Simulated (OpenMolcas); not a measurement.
# A workflow on Si

We compute a series of 9 runs (ROHF/def2-TZVP, CASSCF(4,4)/def2-TZVP, CASPT2(4,4)/def2-TZVP, CASPT2[IPEA 0](4,4)/def2-TZVP, SC-NEVPT2(4,4)/def2-TZVP, PC-NEVPT2(4,4)/def2-TZVP, MC-PDFT[tPBE](4,4)/def2-TZVP, MC-PDFT[ftPBE](4,4)/def2-TZVP, and more) of Si. 

Program for the calculation: OpenMolcas 26.06.

52 further runs of the same task are left out: 52 set aside as unsound or not needed.

**1. The energy at ROHF/def2-TZVP (run 1)**

File step1.inp:

```
* Si Hartree-Fock
>>> EXPORT MOLCAS_PRINT=2

&GATEWAY
  BasLib
  $CurrDir
  Coord
  1
  angstrom
  Si       0.000000       0.000000       0.000000
  Basis
  def2-TZVP
  Group
  NoSym

&SEWARD

&SCF
  UHF
  Spin
  3
  PrOrbitals
  1 2

&RASSCF
  FileOrb
  $Project.UnaOrb
  Spin
  3
  Nactel
  2 0 0
  Inactive
  6
  Ras2
  2
  OutOrbitals
  Canonical
  OrbListing
  Nothing
```

The basis set def2-TZVP is read from a file made from the Basis Set Exchange's data (not shown).

Started as:

```sh
$ export MOLCAS_MEM=1860
$ pymolcas step1.inp > step1.log
```

The log of the run:

```text
--- Start Module: gateway ---
[...]
--- Stop Module: gateway /rc=_RC_ALL_IS_WELL_ ---
[...]
      Basis functions           37
[...]
--- Start Module: scf ---
[...]
       Convergence after  19 Iterations
[...]
::    Total SCF energy                               -288.8507934926
[...]
      Total spin, S                                     1.0050242323
[...]
--- Stop Module: scf /rc=_RC_ALL_IS_WELL_ ---
--- Start Module: rasscf ---
[...]
      Number of active orbitals                  2
[...]
      Spin quantum number                      1.0
[...]
      Active orbitals                            2
[...]
      Number of CSFs                             1
[...]
      Number of root(s) required                 1
[...]
      Convergence after  7 iterations
[...]
      printout of CI-coefficients larger than  0.05 for root  1
      energy=    -288.846568
      conf/sym  11     Coeff  Weight
             1  uu   1.00000 1.00000
      Natural orbitals and occupation numbers for root  1
      sym 1:   1.000000   1.000000
      ************************************************************************************************************************
      *                                                    Final results                                                     *
[...]
::    RASSCF root number  1 Total energy:   -288.84656803
[...]
      Total electronic charge=   14.000000
      Total            charge=   -0.000000
[...]
      Dipole Moment (debye):
      Origin of the operator (angstrom)=    0.0000    0.0000    0.0000
                   X= -1.2788E-12               Y= -6.5157E-12               Z=  7.2130E-11           Total=  7.2435E-11
      Quadrupole Moment (debye*angstrom):
[...]
--- Stop Module: rasscf /rc=_RC_ALL_IS_WELL_ ---
[...]
```

Wall time 2.5 s (1 thread of Intel Xeon 6975P-C (Granite Rapids), shared host); peak memory 0.37 GiB.

**2. The Si atom: a single-point energy at CASSCF(4,4)/def2-TZVP (run 2)**

File step2.inp:

```
* Si CASSCF
>>> EXPORT MOLCAS_PRINT=2

&GATEWAY
 BasLib=$CurrDir
 Coord
 1
 angstrom
 Si       0.000000       0.000000       0.000000
 Basis=def2-TZVP
 Group=NoSym

&SEWARD

&RASSCF
 FileOrb=$CurrDir/step1.RasOrb
 Spin=3
 Nactel=4 0 0
 Inactive=5
 Ras2=4
 OrbListing=Nothing
 OrbAppear=Compact
```

The basis set def2-TZVP is read from a file made from the Basis Set Exchange's data (not shown).

Run the same way, it converges to -288.85989 Eh (log not shown).

**3. The Si atom: the energy at CASPT2(4,4)/def2-TZVP (run 3)**

File step3.input:

```
&GATEWAY
 BasLib
 $CurrDir
 Coord
 1
 angstrom
 Si       0.000000       0.000000       0.000000
 Basis
 def2-TZVP
 Group
 NoSym

&SEWARD

&RASSCF
 FileOrb
 $CurrDir/step2.RasOrb
 Spin
 3
 Nactel
 4 0 0
 Inactive
 5
 Ras2
 4
 OrbListing
 Nothing
 OrbAppear
 Compact

&CASPT2
 IPEA
 0.25
 Imaginary
 0.1
 Frozen
 5
```

The basis set def2-TZVP is read from a file made from the Basis Set Exchange's data (not shown).

Run the same way, it converges to -288.90822 Eh (log not shown).

Runs 4 to 8 aren't shown in full; the table further down has their settings and results.

**4. The Si atom: a single-point energy at MRCI(4,4)/def2-TZVP (run 9)**

File step9.input:

```
>>> EXPORT MOLCAS_PRINT=2

&GATEWAY
  BasLib = $CurrDir
  Coord
  1
  angstrom
  Si       0.000000       0.000000       0.000000
  Basis = def2-TZVP
  Group = NoSym

&SEWARD

&RASSCF
  FileOrb = $CurrDir/step2.RasOrb
  Spin = 3
  Nactel = 4 0 0
  Inactive = 5
  Ras2 = 4
  OrbListing = Nothing
  OrbAppear = Compact

&MOTRA
  LumOrb
  Frozen = 5

&GUGA
  Electrons = 4
  Spin = 3
  Inactive = 0
  Active = 4
  CIAll = 1

&MRCI
  SDCI
```

The basis set def2-TZVP is read from a file made from the Basis Set Exchange's data (not shown).

Run the same way, it converges to -288.92595 Eh (log not shown).

**5. Overview of the runs**

```
run                          level   active rule  inactive  energy (Eh)  dipole moment (D) of the reference  wall time
  1                 ROHF/def2-TZVP             –         –  -288.846568                                0.00      2.5 s
  2          CASSCF(4,4)/def2-TZVP  full valence         5  -288.859887                                0.00      1.6 s
  3          CASPT2(4,4)/def2-TZVP  full valence         5  -288.908219                                0.00      1.6 s
  4  CASPT2[IPEA 0](4,4)/def2-TZVP  full valence         5  -288.917897                                0.00      1.5 s
  5       SC-NEVPT2(4,4)/def2-TZVP  full valence         5  -288.910825                                0.00      1.6 s
  6       PC-NEVPT2(4,4)/def2-TZVP  full valence         5  -288.911030                                0.00      1.4 s
  7   MC-PDFT[tPBE](4,4)/def2-TZVP  full valence         5  -289.213655                                0.00      1.6 s
  8  MC-PDFT[ftPBE](4,4)/def2-TZVP  full valence         5  -289.278830                                0.00      1.5 s
  9            MRCI(4,4)/def2-TZVP  full valence         5  -288.925951                                0.00      1.6 s
```

**6. Outcome**

```
                                      quantity          value
                  Si atom, run 9: total energy  -288.92595 Eh
Si atom, run 9: dipole moment (CASSCF density)         0.00 D
```

**Reading.** Below the ROHF energy at the same shape and in the same basis (def2-TZVP): CASSCF(4,4) -13.3 mEh; CASPT2(4,4) -61.7 mEh; CASPT2[IPEA 0](4,4) -71.3 mEh; SC-NEVPT2(4,4) -64.3 mEh; PC-NEVPT2(4,4) -64.5 mEh; MRCI(4,4) -79.4 mEh. Active-space methods hold only the correlation inside their space unless a perturbation or CI step follows. All runs together took 15 s, the longest 2.5 s.
